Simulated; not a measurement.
# Trajectory cell Al48O72 of corundum Al2O3, uniform strain +0.1 %, part 3 of 3

PAW.

### 4 r²SCAN single point

The input, in.yaml:

```yaml
crystal:
  lattice:
    - [9.557410, 0.000000, 0.000000]
    - [-4.778705, 8.276960, 0.000000]
    - [0.000000, 0.000000, 13.026590]
  atoms:
    - { symbol: Al, position: [0.329751, 0.169961, 0.191732] }
    - { symbol: Al, position: [0.327771, 0.672920, 0.178929] }
    - { symbol: Al, position: [0.824753, 0.165625, 0.185385] }
    - { symbol: Al, position: [0.831060, 0.659643, 0.185404] }
    - { symbol: Al, position: [0.165784, 0.339057, 0.018562] }
    - { symbol: Al, position: [0.161587, 0.835420, 0.016757] }
    - { symbol: Al, position: [0.669153, 0.334624, 0.020067] }
    - { symbol: Al, position: [0.670017, 0.848283, 0.018923] }
    - { symbol: Al, position: [0.149268, 0.332559, 0.313984] }
    - { symbol: Al, position: [0.167526, 0.840790, 0.319503] }
    - { symbol: Al, position: [0.654008, 0.334296, 0.316905] }
    - { symbol: Al, position: [0.660451, 0.837261, 0.307554] }
    - { symbol: Al, position: [0.157324, 0.338164, 0.522721] }
    - { symbol: Al, position: [0.165958, 0.829396, 0.517159] }
    - { symbol: Al, position: [0.654905, 0.324474, 0.522052] }
    - { symbol: Al, position: [0.652566, 0.827574, 0.514529] }
    - { symbol: Al, position: [0.999214, 0.005910, 0.347659] }
    - { symbol: Al, position: [0.990540, 0.498673, 0.350773] }
    - { symbol: Al, position: [0.494302, 0.005301, 0.357788] }
    - { symbol: Al, position: [0.492421, 0.506354, 0.352918] }
    - { symbol: Al, position: [0.000922, 0.000641, 0.147549] }
    - { symbol: Al, position: [0.996061, 0.499996, 0.144620] }
    - { symbol: Al, position: [0.496389, 0.004511, 0.147162] }
    - { symbol: Al, position: [0.501115, 0.507044, 0.145878] }
    - { symbol: Al, position: [0.994030, 0.002153, 0.644057] }
    - { symbol: Al, position: [0.992883, 0.498663, 0.644056] }
    - { symbol: Al, position: [0.497187, 0.998200, 0.654970] }
    - { symbol: Al, position: [0.498625, 0.505281, 0.642735] }
    - { symbol: Al, position: [0.004000, 0.006263, 0.842647] }
    - { symbol: Al, position: [0.001068, 0.507957, 0.847347] }
    - { symbol: Al, position: [0.496427, 0.008921, 0.851191] }
    - { symbol: Al, position: [0.501358, 0.506387, 0.847787] }
    - { symbol: Al, position: [0.322847, 0.168305, 0.679423] }
    - { symbol: Al, position: [0.325860, 0.660193, 0.688394] }
    - { symbol: Al, position: [0.825799, 0.158461, 0.684367] }
    - { symbol: Al, position: [0.829703, 0.659195, 0.678784] }
    - { symbol: Al, position: [0.327088, 0.173180, 0.479674] }
    - { symbol: Al, position: [0.329422, 0.673953, 0.483728] }
    - { symbol: Al, position: [0.829239, 0.162402, 0.480402] }
    - { symbol: Al, position: [0.840592, 0.672306, 0.477482] }
    - { symbol: Al, position: [0.327608, 0.174703, 0.989039] }
    - { symbol: Al, position: [0.332338, 0.678331, 0.974833] }
    - { symbol: Al, position: [0.837575, 0.172113, 0.971905] }
    - { symbol: Al, position: [0.824538, 0.666306, 0.983568] }
    - { symbol: Al, position: [0.170226, 0.337528, 0.817860] }
    - { symbol: Al, position: [0.160970, 0.840153, 0.811699] }
    - { symbol: Al, position: [0.660385, 0.338103, 0.810729] }
    - { symbol: Al, position: [0.663199, 0.831358, 0.812434] }
    - { symbol: O, position: [0.152263, 0.003585, 0.244573] }
    - { symbol: O, position: [0.148288, 0.503279, 0.257087] }
    - { symbol: O, position: [0.648140, 0.993711, 0.243215] }
    - { symbol: O, position: [0.642110, 0.505068, 0.253299] }
    - { symbol: O, position: [0.335513, 0.031434, 0.087686] }
    - { symbol: O, position: [0.330832, 0.523853, 0.082116] }
    - { symbol: O, position: [0.830623, 0.020175, 0.081223] }
    - { symbol: O, position: [0.822993, 0.513385, 0.088199] }
    - { symbol: O, position: [0.991426, 0.151071, 0.250028] }
    - { symbol: O, position: [0.007330, 0.660768, 0.249181] }
    - { symbol: O, position: [0.498422, 0.159688, 0.249534] }
    - { symbol: O, position: [0.491508, 0.662188, 0.249317] }
    - { symbol: O, position: [0.341386, 0.353363, 0.250495] }
    - { symbol: O, position: [0.335693, 0.854722, 0.252909] }
    - { symbol: O, position: [0.851435, 0.362310, 0.251959] }
    - { symbol: O, position: [0.851535, 0.855419, 0.249043] }
    - { symbol: O, position: [0.172939, 0.171657, 0.077718] }
    - { symbol: O, position: [0.176327, 0.666237, 0.073859] }
    - { symbol: O, position: [0.683928, 0.166491, 0.080347] }
    - { symbol: O, position: [0.678387, 0.673060, 0.083787] }
    - { symbol: O, position: [0.170587, 0.011691, 0.580570] }
    - { symbol: O, position: [0.168021, 0.506106, 0.589899] }
    - { symbol: O, position: [0.669722, 0.005437, 0.585997] }
    - { symbol: O, position: [0.679623, 0.515651, 0.580094] }
    - { symbol: O, position: [0.161548, 0.183808, 0.412458] }
    - { symbol: O, position: [0.160594, 0.677910, 0.415091] }
    - { symbol: O, position: [0.667858, 0.184968, 0.410651] }
    - { symbol: O, position: [0.659264, 0.688736, 0.411711] }
    - { symbol: O, position: [0.001674, 0.336853, 0.416685] }
    - { symbol: O, position: [0.024110, 0.849566, 0.414154] }
    - { symbol: O, position: [0.504226, 0.333855, 0.418994] }
    - { symbol: O, position: [0.505551, 0.843600, 0.420625] }
    - { symbol: O, position: [0.016817, 0.192384, 0.913860] }
    - { symbol: O, position: [0.025555, 0.688333, 0.915107] }
    - { symbol: O, position: [0.506476, 0.187766, 0.914445] }
    - { symbol: O, position: [0.506671, 0.682091, 0.915282] }
    - { symbol: O, position: [0.002218, 0.356365, 0.748360] }
    - { symbol: O, position: [0.999068, 0.848476, 0.745836] }
    - { symbol: O, position: [0.496958, 0.348335, 0.742928] }
    - { symbol: O, position: [0.495335, 0.840695, 0.749041] }
    - { symbol: O, position: [0.489572, 0.326455, 0.090336] }
    - { symbol: O, position: [0.483166, 0.820910, 0.076926] }
    - { symbol: O, position: [0.985838, 0.329072, 0.086329] }
    - { symbol: O, position: [0.976734, 0.816823, 0.082504] }
    - { symbol: O, position: [0.477719, 0.161943, 0.584940] }
    - { symbol: O, position: [0.473984, 0.670937, 0.589196] }
    - { symbol: O, position: [0.975850, 0.165714, 0.585339] }
    - { symbol: O, position: [0.986446, 0.662045, 0.579989] }
    - { symbol: O, position: [0.311599, 0.314758, 0.580340] }
    - { symbol: O, position: [0.323926, 0.818150, 0.586273] }
    - { symbol: O, position: [0.821692, 0.318717, 0.584473] }
    - { symbol: O, position: [0.837369, 0.819302, 0.575136] }
    - { symbol: O, position: [0.318525, 0.492702, 0.423247] }
    - { symbol: O, position: [0.321512, 0.991851, 0.425263] }
    - { symbol: O, position: [0.806870, 0.484207, 0.410937] }
    - { symbol: O, position: [0.808595, 0.990848, 0.411239] }
    - { symbol: O, position: [0.322379, 0.342279, 0.916250] }
    - { symbol: O, position: [0.322635, 0.841287, 0.915786] }
    - { symbol: O, position: [0.826071, 0.354343, 0.918491] }
    - { symbol: O, position: [0.820588, 0.839702, 0.917416] }
    - { symbol: O, position: [0.345022, 0.001468, 0.748876] }
    - { symbol: O, position: [0.344732, 0.492440, 0.748268] }
    - { symbol: O, position: [0.842081, 0.996755, 0.749548] }
    - { symbol: O, position: [0.839635, 0.499089, 0.750977] }
    - { symbol: O, position: [0.146027, 0.157501, 0.744848] }
    - { symbol: O, position: [0.153834, 0.662789, 0.752123] }
    - { symbol: O, position: [0.652672, 0.155464, 0.750271] }
    - { symbol: O, position: [0.655985, 0.664276, 0.743346] }
    - { symbol: O, position: [0.168257, 0.492291, 0.911984] }
    - { symbol: O, position: [0.159295, 0.991462, 0.911796] }
    - { symbol: O, position: [0.652688, 0.484987, 0.922098] }
    - { symbol: O, position: [0.675581, 0.994714, 0.910672] }
  symmetry: { detect: false }
kpoints:
  mp_grid: { grid: [1, 1, 1], shift: [0.25, 0.25, 0.25] }
hamiltonian:
  xc: r2scan
scf:
  occupations: { method: fermi_dirac, width: 0.01 }
output:
  forces: true
  eigenvalues: true
  populations: true
  eigenstates: { kpoints: [[0.25, 0.25, 0.25]], e_range: [-6.0, 6.0], localisation: true }
```

Command:

```
$ dft run in.yaml --threads 4 --pin off --max-ram 61750MiB --runs-dir r --events-out ev --progress --plain --backend cuda --devices 0, --max-vram 37GiB
```

What it wrote:

```text
Pseudopotentials: kind: paw
Functional definition: r2SCAN
  parameter k0 = 0.174
  parameter k1 = 0.065
  parameter a1 = 4.9479
  exchange = r2scan_x(k0 = k0, k1 = k1, a1 = a1)
  correlation = r2scan_c
Crystal: 120 atoms, lattice volume = 1030.485 Å³
Basis set: ecut = 500 eV, 26225 PW (Γ), exchange–correlation on 288×288×384 points (64 copies of the dense FFT grid, shifted against one another)
Bands: 408, of which v1, the nominal top of the filled ones, is band 288 counted from 1 (287 counted from 0)
Symmetry: 1 space group operations
k-points: 1
Non-local potential: Al, projectors of the file, l = 0: 2, l = 1: 2, l = 2: 1
Non-local potential: O, projectors of the file, l = 0: 2, l = 1: 2, l = 2: 1
PAW form: soft (Blöchl's): semilocal exchange-correlation on the pseudo side does not see the compensation charge
PAW frozen core: Al, regenerated for the run's functional (the file was generated under x = pbe(κ = 0.804, μ = 0.2195149727645171), c = pbe(β = 0.06672455060314922))
PAW frozen core: O, regenerated for the run's functional (the file was generated under x = pbe(κ = 0.804, μ = 0.2195149727645171), c = pbe(β = 0.06672455060314922))
PAW one-centre angular grid: Al, 302 points (default); XC on 160 Gauss nodes
PAW one-centre angular grid: O, 302 points (default); XC on 160 Gauss nodes
Initial density: superposition of atomic densities (neutral atoms: chi_scale 0, normalization atom), corrected by the library's trained network
Initial wavefunctions: pseudopotential atomic-orbital guess
Functional: x = r2scan, c = r2scan; τ floored in thin density (d = 2e-4 eV/Å³)
SCF iter   1: F=—  HF=-67076.279970 eV  |F-HF|=—  |Δ(HF+E_count)|=         —  Δρ=8.11e-3  dr2=6.56e-1  dr2_τ=7.43e0  ethr=1.77e-3  ⟨swp⟩=8.0  Hψ=2243  notcnv=0  defer=43
preconditioner: auto → Resta (q_TF=auto, 2.476 Å⁻¹)  ε∞=3.2  [insulator: Δε(μ)=7.736 eV  Ē_g=18.772 eV  σ=0.010 eV  W_gap=1.00  n_scr=286 (ndim 8)  ℏωp=27.8 eV  f_vac=0.000  D(μ)=0.00/eV (n_scr^D=0)  ε∞_Penn≈3.2]
SCF iter   2: F=—  HF=-67082.412865 eV  |F-HF|=—  |Δ(HF+E_count)|=    6.13e0  Δρ=5.83e-3  dr2=2.74e-1  dr2_τ=1.20e-2  ethr=1.14e-4  ⟨swp⟩=3.0  Hψ=766  notcnv=0  defer=116
SCF iter   3: F=—  HF=-67082.378711 eV  |F-HF|=—  |Δ(HF+E_count)|=   3.42e-2  Δρ=2.43e-3  dr2=4.77e-2  dr2_τ=3.36e-3  ethr=4.76e-5  ⟨swp⟩=3.0  Hψ=584  notcnv=0  defer=116
SCF iter   4: F=—  HF=-67082.370795 eV  |F-HF|=—  |Δ(HF+E_count)|=   7.92e-3  Δρ=8.19e-4  dr2=6.15e-3  dr2_τ=9.06e-4  ethr=8.28e-6  ⟨swp⟩=3.0  Hψ=585  notcnv=0  defer=116
SCF iter   5: F=—  HF=-67082.370242 eV  |F-HF|=—  |Δ(HF+E_count)|=   5.53e-4  Δρ=3.93e-4  dr2=1.59e-3  dr2_τ=3.27e-5  ethr=1.07e-6  ⟨swp⟩=2.0  Hψ=580  notcnv=0  defer=116
SCF iter   6: F=—  HF=-67082.367932 eV  |F-HF|=—  |Δ(HF+E_count)|=   2.31e-3  Δρ=8.79e-5  dr2=7.03e-5  dr2_τ=4.15e-6  ethr=2.77e-7  ⟨swp⟩=2.0  Hψ=508  notcnv=0  defer=116
SCF iter   7: F=—  HF=-67082.370381 eV  |F-HF|=—  |Δ(HF+E_count)|=   2.45e-3  Δρ=2.02e-5  dr2=4.02e-6  dr2_τ=1.48e-7  ethr=1.22e-8  ⟨swp⟩=2.0  Hψ=572  notcnv=0  defer=116
SCF iter   8: F=—  HF=-67082.370381 eV  |F-HF|=—  |Δ(HF+E_count)|=   8.83e-7  Δρ=5.49e-6  dr2=2.24e-7  dr2_τ=3.18e-8  ethr=6.99e-10  ⟨swp⟩=2.0  Hψ=580  notcnv=0  defer=116
SCF iter   9: F=—  HF=-67082.370380 eV  |F-HF|=—  |Δ(HF+E_count)|=   2.61e-8  Δρ=3.44e-6  dr2=1.14e-7  dr2_τ=5.89e-9  ethr=1.74e-11  ⟨swp⟩=17.0  Hψ=2888  notcnv=0
SCF iter  10: F=-67082.370380 eV  HF=-67082.370380 eV  |F-HF|=1.46e-11  |Δ(HF+E_count)|=   3.67e-8  Δρ=2.11e-7  dr2=3.03e-10  dr2_τ=4.56e-11  ethr=1.74e-11  ⟨swp⟩=3.0  Hψ=969  notcnv=0
SCF 1 converged in 10 iterations: F = -67082.370380 eV  dr2 = 3.03e-10
NSCF: frozen V_eff on 1 k-points
SCF converged after 10 iterations
Free energy (F): -67082.370380 eV
Harris-Foulkes:  -67082.370380 eV  (|F-HF|=1.46e-11)
Internal energy: -67082.370380 eV  (E = F + TS)
E sigma→0 (E₀):  -67082.370380 eV
Fermi energy:    11.187387 eV
--- Per-component energies (eV) ---
  E_band       = 357.243622
  E_kinetic    = 14296.404302
  E_local      = -24058.427203  (includes V_loc(G=0)·N_el)
  E_nonlocal   = 3819.113160
  E_hartree    = 8980.180938
  E_xc         = -7211.214023
  E_vxc        = -9340.522511  (∫ρ·V_xc dr)
  E_paw        = -34276.956379  (= ΣΔE_a)
  E_vpaw       = -2886.610244  (= ΣTr[D̂ρ^β])
  E_aug_tail   = 0.075906  (compensation charges beyond the density's cutoff)
  E_vtau       = 566.847528  (kinetic-family band-sum trace: ∫τ·v_τ [+ j·A + Jᵃ·Aᵃ] dr)
  E_ewald      = -28626.362149
  E_core_change = -5.184932  (= ΣΔE_core)
  E_smearing   = -0.000000  (= −TS)
  E_closure    = -0.000000  (closes the sum)
  Σ components = -67082.370380   (vs F -67082.370380, Δ=0.00e0)
--- Forces (eV/Å), atoms counted from 1 ---
  atom   1  Al     0.21933493     1.33873407    -0.71017490
  atom   2  Al     0.05737311    -0.64179003     0.95633641
  atom   3  Al     0.66048071     0.82717649    -0.63821504
  atom   4  Al    -0.68201182     1.41884037     0.81002902
  atom   5  Al    -0.55956564     1.21589909    -0.07500457
  atom   6  Al    -0.11446932     0.39969903    -0.25156858
  atom   7  Al    -1.06902145    -0.16576075    -0.39476092
  atom   8  Al     0.36502182    -1.34001468    -0.68270689
  atom   9  Al     1.45316467     0.52283775     0.19053225
  atom  10  Al    -0.63294040    -0.67618503    -1.02537423
  atom  11  Al     0.91877582     0.91918391    -0.34651663
  atom  12  Al     1.02278963    -0.27539653     0.68448754
  atom  13  Al    -0.17103959    -0.16569728    -1.29723662
  atom  14  Al    -0.48218851     1.27953993     0.76819635
  atom  15  Al     0.14137695     0.73633695    -0.76559144
  atom  16  Al     0.77249180     0.76483485     0.16985209
  atom  17  Al    -0.76078130    -0.33785126     0.28090229
  atom  18  Al     0.05790365     0.84836169    -0.39624679
  atom  19  Al     0.18995990    -0.15646010    -0.92575233
  atom  20  Al    -0.42636865    -0.32646637    -0.48173612
  atom  21  Al    -1.12345266    -0.10800055    -0.63211601
  atom  22  Al     0.07737667     0.87957786     1.05068899
  atom  23  Al     0.25807122    -0.09012104     0.02738904
  atom  24  Al    -1.02798291     0.06495617     0.35179340
  atom  25  Al     0.45597442    -0.99356579    -0.14097612
  atom  26  Al     0.36531263    -0.83349346     1.18370841
  atom  27  Al    -0.76144774    -0.58533180    -1.06562930
  atom  28  Al    -0.37445909    -0.63936529     0.54950032
  atom  29  Al    -1.22294163    -0.58470034     1.38895409
  atom  30  Al     0.67783866    -0.02307615     0.37245967
  atom  31  Al     0.47072787    -0.46656603     0.59604347
  atom  32  Al    -0.65635653    -0.25376835     0.76202068
  atom  33  Al     0.72411702    -0.45873258     0.51607748
  atom  34  Al    -0.63412293     0.44276183     0.31547085
  atom  35  Al    -0.07236358     1.36091499     0.47109649
  atom  36  Al    -0.40632728     1.48662431     0.73122535
  atom  37  Al    -0.64464264    -0.87683018     0.30833851
  atom  38  Al    -0.12325967    -0.66405718    -0.26599702
  atom  39  Al    -0.96008539     0.53029105    -0.10542804
  atom  40  Al    -1.14282057    -0.20643303    -0.60695705
  atom  41  Al     0.69778857     0.21441350    -1.45138095
  atom  42  Al     0.62974675    -1.39603408     0.28267192
  atom  43  Al    -0.51990170     0.58706618     1.21102067
  atom  44  Al     0.06746235     0.77601647    -0.63009579
  atom  45  Al    -0.93215710     0.32065370    -0.48532289
  atom  46  Al     0.96113790    -0.25519005     0.47526748
  atom  47  Al     0.15609022    -0.46071853     1.01282039
  atom  48  Al    -0.21097208     0.57674379     0.87780529
  atom  49  O     -0.21415124    -0.03216285     1.00082852
  atom  50  O      0.41760384     0.61586339    -1.61433235
  atom  51  O     -1.38569000     1.13281562     0.12972354
  atom  52  O      0.80305890     0.14878338    -0.24722966
  atom  53  O     -0.08787157    -1.89872425    -1.18197568
  atom  54  O      0.49408959    -0.94344870     0.19092827
  atom  55  O      1.06902364     0.34054758     0.36606487
  atom  56  O      0.74751120     0.11842818    -0.52901303
  atom  57  O     -0.04012441     0.66196315    -0.28248917
  atom  58  O     -1.14439442    -0.03659590    -0.25090386
  atom  59  O      0.45376167    -0.51512781     0.61873722
  atom  60  O      0.22841811    -0.33632462    -0.13802395
  atom  61  O     -0.37667669    -0.39670972     0.18456197
  atom  62  O      1.94562095    -0.01661031    -1.23262264
  atom  63  O     -0.97698682    -2.24387749    -1.05211598
  atom  64  O     -0.35904185    -1.11330724    -0.02309975
  atom  65  O      0.34872011    -0.37593395     1.03847460
  atom  66  O     -0.42617478     0.42224078     1.58565253
  atom  67  O     -1.32430082     0.32609402     0.15059160
  atom  68  O     -0.11036562     0.06318659     0.04359985
  atom  69  O      0.27504086     0.32703768     0.23205865
  atom  70  O      0.40868927     1.07819627    -0.80352454
  atom  71  O      0.41728460     0.73686415    -0.36057934
  atom  72  O     -0.57775621    -0.23273260     0.00996868
  atom  73  O     -0.44433571     0.04702600     0.22205747
  atom  74  O     -0.14153689     0.78326619     0.99330179
  atom  75  O     -0.43375947    -0.36189176     1.03658538
  atom  76  O      0.69052410    -0.30937103     0.92946453
  atom  77  O      1.11986299    -0.67427184     0.79252611
  atom  78  O     -0.57600203    -1.63626829     0.40260328
  atom  79  O      0.28803047     0.23679445    -0.15359316
  atom  80  O      0.48656246    -0.83020564    -0.11771429
  atom  81  O      0.31681676    -0.79739237    -0.34444786
  atom  82  O     -2.15064469    -0.42920319     0.43031805
  atom  83  O      0.84394458    -0.28255385     0.29832627
  atom  84  O      1.08973313     0.43654279    -0.82276035
  atom  85  O     -0.41903216    -1.08649225    -0.00638094
  atom  86  O     -0.60488175    -0.19611852    -0.41044778
  atom  87  O      0.03013496     0.40269403     0.14896945
  atom  88  O     -0.39455557     0.92120910     0.37268825
  atom  89  O     -0.29317543    -0.37786503    -0.84784453
  atom  90  O     -0.94648861     1.30241556     1.10973242
  atom  91  O      0.75248648    -1.04737873    -1.00240103
  atom  92  O      1.13325623     0.45102352    -0.24569546
  atom  93  O     -0.07520850     0.63332223    -0.21183495
  atom  94  O      1.40277162    -0.42857749    -1.39414971
  atom  95  O     -0.03021833     0.19168722    -0.93590589
  atom  96  O     -0.90644893     0.29999832    -0.29905099
  atom  97  O      2.41628163     0.64916661     0.87192023
  atom  98  O      0.38483778    -0.15456111    -0.14535594
  atom  99  O      0.49062597    -0.41479843    -0.21645839
  atom 100  O     -1.00213367    -0.00764725     0.20862247
  atom 101  O     -0.51433108    -0.07832384    -0.11146354
  atom 102  O     -0.19523643    -0.16023479    -1.29150851
  atom 103  O      0.30320564     1.25516540     1.08338683
  atom 104  O      0.95025530    -0.33621155     0.32023276
  atom 105  O      0.00605816    -0.65881044     0.25671655
  atom 106  O     -0.54774439     1.07468383    -0.04476356
  atom 107  O     -0.15190572    -1.80743905     0.13079213
  atom 108  O      0.04823767    -0.44855010    -0.47621275
  atom 109  O     -0.33463298     0.51291874    -0.01489300
  atom 110  O     -0.11692711     1.10989401    -0.31819279
  atom 111  O      0.25725441     0.50366347    -0.62950215
  atom 112  O      0.07243358     0.85437406    -0.82432571
  atom 113  O      0.37082129    -0.19159089     0.37231370
  atom 114  O     -0.08516586    -0.76805874    -0.72143473
  atom 115  O     -0.33223099    -0.14477551     0.24372082
  atom 116  O      0.29321163    -1.54258501     0.14481525
  atom 117  O     -0.05151367     0.11683627     0.32379197
  atom 118  O      1.15808022     0.32938940     0.98883248
  atom 119  O      0.89448204     0.81721843    -0.97465264
  atom 120  O     -1.32566502    -0.11838162     0.07410994
  max |Σ_I F_I| component: 5.95e-5 eV/Å
--- Band table (eV) ---
  k-point 0: bands = [... 276 lower levels ..., "6.9746", "6.9894", "7.0194", "7.0373", "7.0756", "7.0904", "7.1218", "7.1465", "7.1919", "7.2232", "7.2650", "7.3078", "15.0669", "15.7024", "15.8552", "15.9809", "16.3562", "16.4970", "16.6945", "17.0283", "17.1159", "17.2200", "17.2738", "17.3590", ... 108 higher levels ...]
--- Löwdin populations: 120 sites ---
  site symbol       q [e]
     0     Al      1.6402
     1     Al      1.6576
[... 118 atoms left out ...]
  spilling = 0.008232 (of n_electrons = 576.000000)
```

Wall time 17 s (1 × data-centre GPU with 4 threads, shared host); peak host memory 2.9 GiB.

Top filled level 7.308 eV, lowest empty level 15.067 eV: 7.76 eV apart at the single k point (¼, ¼, ¼).

Frontier states and how far they spread:

```tsv
level (eV)	spin	filling	atoms sharing it	main element	its share	largest atom
-0.22	both	2.00	40.8	O	0.94	–
-0.19	both	2.00	41.0	O	0.94	–
-0.16	both	2.00	30.7	O	0.93	–
-0.12	both	2.00	41.3	O	0.94	–
-0.08	both	2.00	32.7	O	0.94	–
-0.04	both	2.00	34.2	O	0.94	–
0.00	both	2.00	35.7	O	0.94	–
7.76	both	0.00	110.4	O	0.64	–
```

### 5 Summary of results

What follows sums up all 3 parts.

```
 level        time  top filled to lowest empty (eV)
 HSE06  64 s (GPU)                             8.77
r²SCAN  17 s (GPU)                             7.76
```

```
                           quantity                              value
                             length                240 steps of 2.5 fs
mean temperature of the first stage                              290 K
     temperature at the last sample  320 K (thermostat's target 300 K)
                       median shift                  Al 0.09, O 0.11 Å
```

**What this shows.** O shifted most, by a median 0.11 Å in 0.60 ps (first neighbours: 1.9 Å), so its atoms mostly kept their sites. At the same k points, r²SCAN gives a spacing 1.01 eV smaller than the 8.77 eV of HSE06. The HSE06 single point took about 3.7 times as long as the r²SCAN one on the same kind of device. With one k point the spacing samples only the states that fold onto it, so it can exceed the gap over the zone.
